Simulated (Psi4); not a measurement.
# CHFGaN (SMILES N#[C][GaH][F]) at MP3/cc-pVDZ

What is the energy change on altering one bond length of CHFGaN at MP3/cc-pVDZ? 

The calculation is run with Psi4 1.11.

3 further runs of the same task are left out: 2 that didn't finish, 1 set aside as unsound or not needed.

### Step 1. The structure to begin with

The species is CHFGaN (5 atoms), meant as a singlet with charge 0. As SMILES, `N#[C][GaH][F]`. The coordinates come from a PBE0-D4/def2-TZVP relaxation.

Bond lengths: N1–C2 1.152 Å, C2–Ga3 1.931 Å, Ga3–F4 1.741 Å, Ga3–H5 1.539 Å. Angles: N1–C2–Ga3 177.5°, C2–Ga3–F4 112.3°, C2–Ga3–H5 127.5°, F4–Ga3–H5 120.2°.

### Step 2. The energy at MP3/cc-pVDZ

calc.dat reads:

```
memory 2200 MB

molecule {
  N      1.214000    -1.657200     1.266000
  C      0.641000    -0.864700     0.656300
  Ga    -0.259700     0.519000    -0.345500
  F     -1.724700    -0.053500    -1.092600
  H      0.179200     1.982700    -0.525600
  symmetry c1
}

set {
  puream          true
  e_convergence   1e-09
  d_convergence   1e-08
  scf_type        pk
  num_frozen_docc 12
  mp_type         conv
}

result, w = energy('mp3/cc-pVDZ', return_wfn=True)
print_variables()
```

Started as:

```sh
$ psi4 -n 1 calc.dat calc.out
```

calc.out:

```text
Psi4 1.11 release

   => Loading Basis Set <=

    Name: CC-PVDZ
    Role: ORBITAL
    Keyword: BASIS

         ---------------------------------------------------------
                                   SCF
                              RHF Reference
                        1 Threads,   2098 MiB Core
         ---------------------------------------------------------

  ==> Geometry <==

    Molecular point group: c1
    Full point group: C1

    Geometry (in Angstrom), charge = 0, multiplicity = 1:

       Center              X                  Y                   Z               Mass
    ------------   -----------------  -----------------  -----------------  -----------------
         N            1.438424337074    -1.684797180658     1.435640955093    14.003074004430
         C            0.865424337074    -0.892297180658     0.825940955093    12.000000000000
         GA          -0.035275662926     0.491402819342    -0.175859044907    68.925573500000
         F           -1.500275662926    -0.081097180658    -0.922959044907    18.998403162730
         H            0.403624337074     1.955102819342    -0.355959044907     1.007825032230

  Running in c1 symmetry.

  Rotational constants: A =      0.48922  B =      0.09805  C =      0.08168 [cm^-1]
  Rotational constants: A =  14666.34665  B =   2939.46607  C =   2448.69288 [MHz]
  Nuclear repulsion =  224.030503645129642

  Charge       = 0
  Multiplicity = 1
  Electrons    = 54
  Nalpha       = 27
  Nbeta        = 27

  ==> Algorithm <==

  SCF Algorithm Type is PK.
  DIIS enabled.
  MOM disabled.
  Fractional occupation disabled.
  Guess Type is SAD.
  Energy threshold   = 1.00e-09
  Density threshold  = 1.00e-08
  Integral threshold = 1.00e-12

  ==> Primary Basis <==

  Basis Set: CC-PVDZ
    Blend: CC-PVDZ
    Number of shells: 32
    Number of basis functions: 74
    Number of Cartesian functions: 79
    Spherical Harmonics?: true
    Max angular momentum: 2

  ==> Integral Setup <==

  Using in-core PK algorithm.
   Calculation information:
      Number of atoms:                   5
      Number of AO shells:              32
      Number of primitives:            161
      Number of atomic orbitals:        79
      Number of basis functions:        74

      Integral cutoff                 1.00e-12
      Number of threads:                 1

  Performing in-core PK
  Using 7703400 doubles for integral storage.
  We computed 129136 shell quartets total.
  Whereas there are 139656 unique shell quartets.

  ==> DiskJK: Disk-Based J/K Matrices <==

    J tasked:                  Yes
    K tasked:                  Yes
    wK tasked:                  No
    Memory [MiB]:             1573
    Schwarz Cutoff:          1E-12

  Minimum eigenvalue in the overlap matrix is 5.9434035793E-03.
  Reciprocal condition number of the overlap matrix is 1.6391234425E-03.
    Using symmetric orthogonalization.

  ==> Pre-Iterations <==

  SCF Guess: Superposition of Atomic Densities via on-the-fly atomic UHF (no occupation information).

   -------------------------
    Irrep   Nso     Nmo
   -------------------------
     A         74      74
   -------------------------
    Total      74      74
   -------------------------

  ==> Iterations <==

                        Total Energy        Delta E     RMS |[F,P]|

   @RHF iter SAD: -2110.12078126641791   -2.11012e+03   0.00000e+00
   @RHF iter   1: -2115.08453244687280   -4.96375e+00   1.35994e-02 ADIIS/DIIS
   @RHF iter   2: -2115.55777417409308   -4.73242e-01   4.60470e-03 ADIIS/DIIS
   @RHF iter   3: -2115.59612196359376   -3.83478e-02   1.49351e-03 ADIIS/DIIS
   @RHF iter   4: -2115.60198646690742   -5.86450e-03   5.31521e-04 ADIIS/DIIS
   @RHF iter   5: -2115.60277530990015   -7.88843e-04   9.81642e-05 DIIS
   @RHF iter   6: -2115.60281567925631   -4.03694e-05   4.42121e-05 DIIS
   @RHF iter   7: -2115.60282205537987   -6.37612e-06   1.02306e-05 DIIS
   @RHF iter   8: -2115.60282251892522   -4.63545e-07   2.11410e-06 DIIS
   @RHF iter   9: -2115.60282254463709   -2.57119e-08   5.19766e-07 DIIS
   @RHF iter  10: -2115.60282254754702   -2.90993e-09   2.37035e-07 DIIS
   @RHF iter  11: -2115.60282254865706   -1.11004e-09   9.45836e-08 DIIS
   @RHF iter  12: -2115.60282254884396   -1.86901e-10   2.30140e-08 DIIS
   @RHF iter  13: -2115.60282254885351   -9.54969e-12   7.78741e-09 DIIS
  Energy and wave function converged.

  ==> Post-Iterations <==

    Orbital Energies [Eh]
    ---------------------

    Doubly Occupied:

       1A   -378.950787     2A    -48.295541     3A    -42.626455
       4A    -42.623241     5A    -42.622778     6A    -26.264480
       7A    -15.601379     8A    -11.271064     9A     -6.500587
      10A     -4.596500    11A     -4.591139    12A     -4.589546
      13A     -1.545697    14A     -1.300393    15A     -1.298386
      16A     -1.294583    17A     -1.293959    18A     -1.286852
      19A     -1.231220    20A     -0.733551    21A     -0.645104
      22A     -0.618556    23A     -0.614735    24A     -0.568153
      25A     -0.516901    26A     -0.487642    27A     -0.484753

    Virtual:

      28A      0.016195    29A      0.099851    30A      0.121823
      31A      0.175375    32A      0.201563    33A      0.222425
      34A      0.262190    35A      0.342635    36A      0.363868
      37A      0.445134    38A      0.469437    39A      0.556671
      40A      0.563921    41A      0.597854    42A      0.616283
      43A      0.740010    44A      0.755501    45A      0.769887
      46A      0.896573    47A      0.999791    48A      1.046066
      49A      1.084926    50A      1.108495    51A      1.333317
      52A      1.341459    53A      1.352558    54A      1.523010
      55A      1.580508    56A      1.606236    57A      1.639531
      58A      1.684354    59A      1.739701    60A      1.790166
      61A      1.835930    62A      2.064875    63A      2.191693
      64A      2.194030    65A      2.575048    66A      2.692428
      67A      2.722731    68A      2.751699    69A      3.198082
      70A      4.017284    71A      4.021643    72A      4.032105
      73A      4.073917    74A      4.128111

    Final Occupation by Irrep:
              A
    DOCC [    27 ]
    NA   [    27 ]
    NB   [    27 ]

  @RHF Final Energy: -2115.60282254885351

   => Energetics <=

    Nuclear Repulsion Energy =            224.0305036451296417
    One-Electron Energy =               -3394.3586861379617403
    Two-Electron Energy =                1054.7253599439786740
    Total Energy =                      -2115.6028225488535099

Computation Completed

Properties will be evaluated at   0.000000,   0.000000,   0.000000 [a0]

Properties computed using the SCF density matrix

 Multipole Moments:

 ------------------------------------------------------------------------------------
     Multipole            Electronic (a.u.)      Nuclear  (a.u.)        Total (a.u.)
 ------------------------------------------------------------------------------------

 L = 1.  Multiply by 2.5417464519 to convert [e a0] to [Debye]
 Dipole X            :         -1.8551127            2.0203330            0.1652203
 Dipole Y            :          2.6014799           -1.3013557            1.3001243
 Dipole Z            :         -1.9853555            1.6835789           -0.3017766
 Magnitude           :                                                    1.3448755

 ------------------------------------------------------------------------------------

	total time  =          8 seconds =       0.13 minutes
 MINTS: Wrapper to libmints.

   Calculation information:
      Number of threads:                 1
      Number of atoms:                   5
      Number of AO shells:              32
      Number of SO shells:              32
      Number of primitives:            161
      Number of atomic orbitals:        79
      Number of basis functions:        74

      Number of irreps:                  1
      Integral cutoff                 1.00e-12
      Number of functions per irrep: [  74 ]

 OEINTS: Overlap, kinetic, potential, dipole, and quadrupole integrals
         stored in file 35.

      Computing two-electron integrals...done
      Computed 3434343 non-zero two-electron integrals.
        Stored in file 33.

  Module OCC Options:
  ----------------------------------------------------------------------------
  ACTIVE                        => (empty)
  BASIS_RELATIVISTIC            => (empty)
  BENCH                         => (empty)
  CACHELEVEL                    => (empty)
  CCL_ENERGY                    => (empty)
  CC_MAXITER                    => (empty)
  CC_TYPE                       => (empty)
  CEPA_OS_SCALE                 => (empty)
  CEPA_SOS_SCALE                => (empty)
  CEPA_SS_SCALE                 => (empty)
  CEPA_TYPE                     => (empty)
  CI_TYPE                       => (empty)
  CUBEPROP_BASIS_FUNCTIONS      => (empty)
  CUBEPROP_FILEPATH             => (empty)
  CUBEPROP_ISOCONTOUR_THRESHOLD => (empty)
  CUBEPROP_ORBITALS             => (empty)
  CUBEPROP_TASKS                => (empty)
  CUBIC_BASIS_TOLERANCE         => (empty)
  CUBIC_BLOCK_MAX_POINTS        => (empty)
  CUBIC_GRID_OVERAGE            => (empty)
  CUBIC_GRID_SPACING            => (empty)
  CUTOFF                        => (empty)
  DDX                           => (empty)
  DEBUG                         => (empty)
  DERTYPE                       => (empty)
  DF_BASIS_CC                   => (empty)
  DIE_IF_NOT_CONVERGED          => (empty)
  DIIS_MAX_VECS                 => (empty)
  DIIS_MIN_VECS                 => (empty)
  DKH_ORDER                     => (empty)
  DOCC                          => (empty)
  DO_DIIS                       => (empty)
  DO_LEVEL_SHIFT                => (empty)
  DO_SCS                        => (empty)
  DO_SOS                        => (empty)
  E3_SCALE                      => (empty)
  EA_POLES                      => (empty)
  EKT_EA                        => (empty)
  EKT_IP                        => (empty)
  EP_EA_POLES                   => (empty)
  EP_IP_POLES                   => (empty)
  EP_MAXITER                    => (empty)
  EXTERNAL_POTENTIAL_SYMMETRY   => (empty)
  E_CONVERGENCE                 => 1e-09           !
  FREEZE_CORE                   => (empty)
  FREEZE_CORE_POLICY            => (empty)
  FROZEN_DOCC                   => (empty)
  FROZEN_UOCC                   => (empty)
  INTEGRAL_PACKAGE              => (empty)
  IP_POLES                      => (empty)
  LEVEL_SHIFT                   => (empty)
  LITERAL_CFOUR                 => (empty)
  LS_THC_BASIS_TOLERANCE        => (empty)
  LS_THC_DF                     => (empty)
  LS_THC_PRUNING_SCHEME         => (empty)
  LS_THC_RADIAL_POINTS          => (empty)
  LS_THC_SPHERICAL_POINTS       => (empty)
  LS_THC_S_EPSILON              => (empty)
  LS_THC_WEIGHTS_TOLERANCE      => (empty)
  MAT_NUM_COLUMN_PRINT          => (empty)
  MAX_MOGRAD_CONVERGENCE        => (empty)
  MAX_RADIAL_MOMENT             => (empty)
  MBIS_D_CONVERGENCE            => (empty)
  MBIS_MAXITER                  => (empty)
  MBIS_PRUNING_SCHEME           => (empty)
  MBIS_RADIAL_POINTS            => (empty)
  MBIS_SPHERICAL_POINTS         => (empty)
  MOGRAD_DAMPING                => (empty)
  MOLDEN_WITH_VIRTUAL           => (empty)
  MO_MAXITER                    => (empty)
  MO_READ                       => (empty)
  MO_STEP_MAX                   => (empty)
  MO_WRITE                      => (empty)
  MP2_OS_SCALE                  => (empty)
  MP2_SOS_SCALE                 => (empty)
  MP2_SOS_SCALE2                => (empty)
  MP2_SS_SCALE                  => (empty)
  MP2_TYPE                      => (empty)
  MP_TYPE                       => CONV            !
  NAT_ORBS                      => (empty)
  NUM_FROZEN_DOCC               => 12              !
  NUM_FROZEN_UOCC               => (empty)
  NUM_GPUS                      => (empty)
  OCC_ORBS_PRINT                => (empty)
  OEPROP                        => (empty)
  OPT_METHOD                    => (empty)
  ORBITAL_OPTIMIZER_PACKAGE     => (empty)
  ORB_OPT                       => FALSE           !
  ORB_RESP_SOLVER               => (empty)
  ORTH_TYPE                     => (empty)
  OS_SCALE                      => (empty)
  PARENT_SYMMETRY               => (empty)
  PCG_BETA_TYPE                 => (empty)
  PCG_CONVERGENCE               => (empty)
  PCG_MAXITER                   => (empty)
  PCM                           => (empty)
  PE                            => (empty)
  PRINT                         => (empty)
  PRINT_NOONS                   => (empty)
  PROPERTIES                    => (empty)
  PROPERTIES_ORIGIN             => (empty)
  PUREAM                        => TRUE            !
  QC_MODULE                     => (empty)
  RAS1                          => (empty)
  RAS2                          => (empty)
  RAS3                          => (empty)
  RAS4                          => (empty)
  RELATIVISTIC                  => (empty)
  RELAXED                       => (empty)
  REMP_A                        => (empty)
  RESTRICTED_DOCC               => (empty)
  RESTRICTED_UOCC               => (empty)
  RMS_MOGRAD_CONVERGENCE        => (empty)
  R_CONVERGENCE                 => (empty)
  SCF_TYPE                      => PK              !
  SCREENING                     => (empty)
  SCS_TYPE                      => (empty)
  SOCC                          => (empty)
  SOS_TYPE                      => (empty)
  SPIN_SCALE_TYPE               => NONE            !
  SS_SCALE                      => (empty)
  SYMMETRIZE                    => (empty)
  TPDM_ABCD_TYPE                => (empty)
  WFN                           => (empty)
  WFN_TYPE                      => OMP3            !
  WRITER_FILE_LABEL             => (empty)
  ZORA_BASIS_TOLERANCE          => (empty)
  ZORA_NR_DEBUG                 => (empty)
  ZORA_PRUNING_SCHEME           => (empty)
  ZORA_RADIAL_POINTS            => (empty)
  ZORA_SPHERICAL_POINTS         => (empty)

 ==============================================================================
 ==============================================================================
 ==============================================================================

                             MP3

 ==============================================================================
 ==============================================================================
 ==============================================================================

	MO spaces per irreps...

	IRREP   FC    OCC   VIR  FV
	==============================
	   A    12    15    47    0
	==============================

	Computing MP2 energy using SCF MOs (Canonical MP2)...
	==============================================================================
	Nuclear Repulsion Energy (a.u.)    :   224.03050364512964
	SCF Energy (a.u.)                  : -2115.60282254885351
	REF Energy (a.u.)                  : -2115.60282254885351
	Alpha-Alpha Contribution (a.u.)    :    -0.07210785446360
	Alpha-Beta Contribution (a.u.)     :    -0.39900983457670
	Beta-Beta Contribution (a.u.)      :    -0.07210785446360
	Scaled_SS Correlation Energy (a.u.):    -0.04807190297573
	Scaled_OS Correlation Energy (a.u.):    -0.47881180149204
	SCS-MP2 Total Energy (a.u.)        : -2116.12970625332127
	SOS-MP2 Total Energy (a.u.)        : -2116.12153533380342
	SCSN-MP2 Total Energy (a.u.)       : -2115.85664219656519
	SCS-MP2-VDW Total Energy (a.u.)    : -2116.18566299157555
	SOS-PI-MP2 Total Energy (a.u.)     : -2116.16143631726072
	MP2 Correlation Energy (a.u.)      :    -0.54322554350390
	MP2 Total Energy (a.u.)            : -2116.14604809235743
	==============================================================================

	Computing MP3 energy using SCF MOs (Canonical MP3)...
	==============================================================================
	Nuclear Repulsion Energy (a.u.)    :   224.03050364512964
	SCF Energy (a.u.)                  : -2115.60282254885351
	REF Energy (a.u.)                  : -2115.60282254885351
	Alpha-Alpha Contribution (a.u.)    :    -0.06346888995931
	Alpha-Beta Contribution (a.u.)     :    -0.41658644294152
	Beta-Beta Contribution (a.u.)      :    -0.06346888995931
	MP2.5 Correlation Energy (a.u.)    :    -0.54337488318197
	MP2.5 Total Energy (a.u.)          : -2116.14619743203548
	SCS-MP3 Total Energy (a.u.)        : -2116.12978092316007
	3rd Order Energy (a.u.)            :    -0.00029867935609
	MP3 Correlation Energy (a.u.)      :    -0.54352422286013
	MP3 Total Energy (a.u.)            : -2116.14634677171352
	==============================================================================

	total time  =          2 seconds =       0.03 minutes

  Variable Map:
  ----------------------------------------------------------------------------
  "CURRENT CORRELATION ENERGY"             =>      -0.543524222860
  "CURRENT ENERGY"                         =>   -2116.146346771714
  "CURRENT REFERENCE ENERGY"               =>   -2115.602822548854
  "DD SOLVATION ENERGY"                    =>       0.000000000000
  "HF KINETIC ENERGY"                      =>    2114.705595827277
  "HF POTENTIAL ENERGY"                    =>   -4230.308418376130
  "HF TOTAL ENERGY"                        =>   -2115.602822548854
  "HF VIRIAL RATIO"                        =>       2.000424279731
  "MP2 CORRELATION ENERGY"                 =>      -0.543225543504
  "MP2 DOUBLES ENERGY"                     =>      -0.543225543504
  "MP2 OPPOSITE-SPIN CORRELATION ENERGY"   =>      -0.399009834577
  "MP2 SAME-SPIN CORRELATION ENERGY"       =>      -0.144215708927
  "MP2 SINGLES ENERGY"                     =>       0.000000000000
  "MP2 TOTAL ENERGY"                       =>   -2116.146048092357
  "MP2.5 CORRELATION ENERGY"               =>      -0.543374883182
  "MP2.5 DOUBLES ENERGY"                   =>      -0.543374883182
  "MP2.5 OPPOSITE-SPIN CORRELATION ENERGY" =>      -0.407798138759
  "MP2.5 SAME-SPIN CORRELATION ENERGY"     =>      -0.135576744423
  "MP2.5 SINGLES ENERGY"                   =>       0.000000000000
  "MP2.5 TOTAL ENERGY"                     =>   -2116.146197432035
  "MP3 CORRELATION ENERGY"                 =>      -0.543524222860
  "MP3 DOUBLES ENERGY"                     =>      -0.543524222860
  "MP3 OPPOSITE-SPIN CORRELATION ENERGY"   =>      -0.416586442942
  "MP3 SAME-SPIN CORRELATION ENERGY"       =>      -0.126937779919
  "MP3 SINGLES ENERGY"                     =>       0.000000000000
  "MP3 TOTAL ENERGY"                       =>   -2116.146346771714
  "NUCLEAR REPULSION ENERGY"               =>     224.030503645130
  "ONE-ELECTRON ENERGY"                    =>   -3394.358686137962
  "PCM POLARIZATION ENERGY"                =>       0.000000000000
  "PE ENERGY"                              =>       0.000000000000
  "SCF ITERATION ENERGY"                   =>   -2115.602822548854
  "SCF ITERATIONS"                         =>      13.000000000000
  "SCF TOTAL ENERGY"                       =>   -2115.602822548854
  "SCS(N)-MP2 CORRELATION ENERGY"          =>      -0.253819647712
  "SCS(N)-MP2 TOTAL ENERGY"                =>   -2115.856642196565
  "SCS-MP2 CORRELATION ENERGY"             =>      -0.526883704468
  "SCS-MP2 TOTAL ENERGY"                   =>   -2116.129706253321
  "SCS-MP2-VDW CORRELATION ENERGY"         =>      -0.582840442722
  "SCS-MP2-VDW TOTAL ENERGY"               =>   -2116.185662991576
  "SCS-MP3 CORRELATION ENERGY"             =>      -0.526958374307
  "SCS-MP3 TOTAL ENERGY"                   =>   -2116.129780923160
  "SOS-MP2 CORRELATION ENERGY"             =>      -0.518712784950
  "SOS-MP2 TOTAL ENERGY"                   =>   -2116.121535333803
  "SOS-PI-MP2 CORRELATION ENERGY"          =>      -0.558613768407
  "SOS-PI-MP2 TOTAL ENERGY"                =>   -2116.161436317261
  "TWO-ELECTRON ENERGY"                    =>    1054.725359943979

  Array Variable Map:
  ----------------------------------------------------------------------------
  "CURRENT DIPOLE"                         =>       0.165220310341 ... -0.301776621358 1 by 3
  "SCF DIPOLE"                             =>       0.165220310341 ... -0.301776621358 1 by 3
  "SCF TOTAL ENERGIES"                     =>   -2110.120781266418 ... -2115.602822548854 1 by 14

    Psi4 run time: 0:00:17.17
```

It took 18 s on 1 thread of AMD EPYC 7B13 (Zen 3), shared host; peak memory 0.44 GiB.

(Continued in part 2 of 2.)
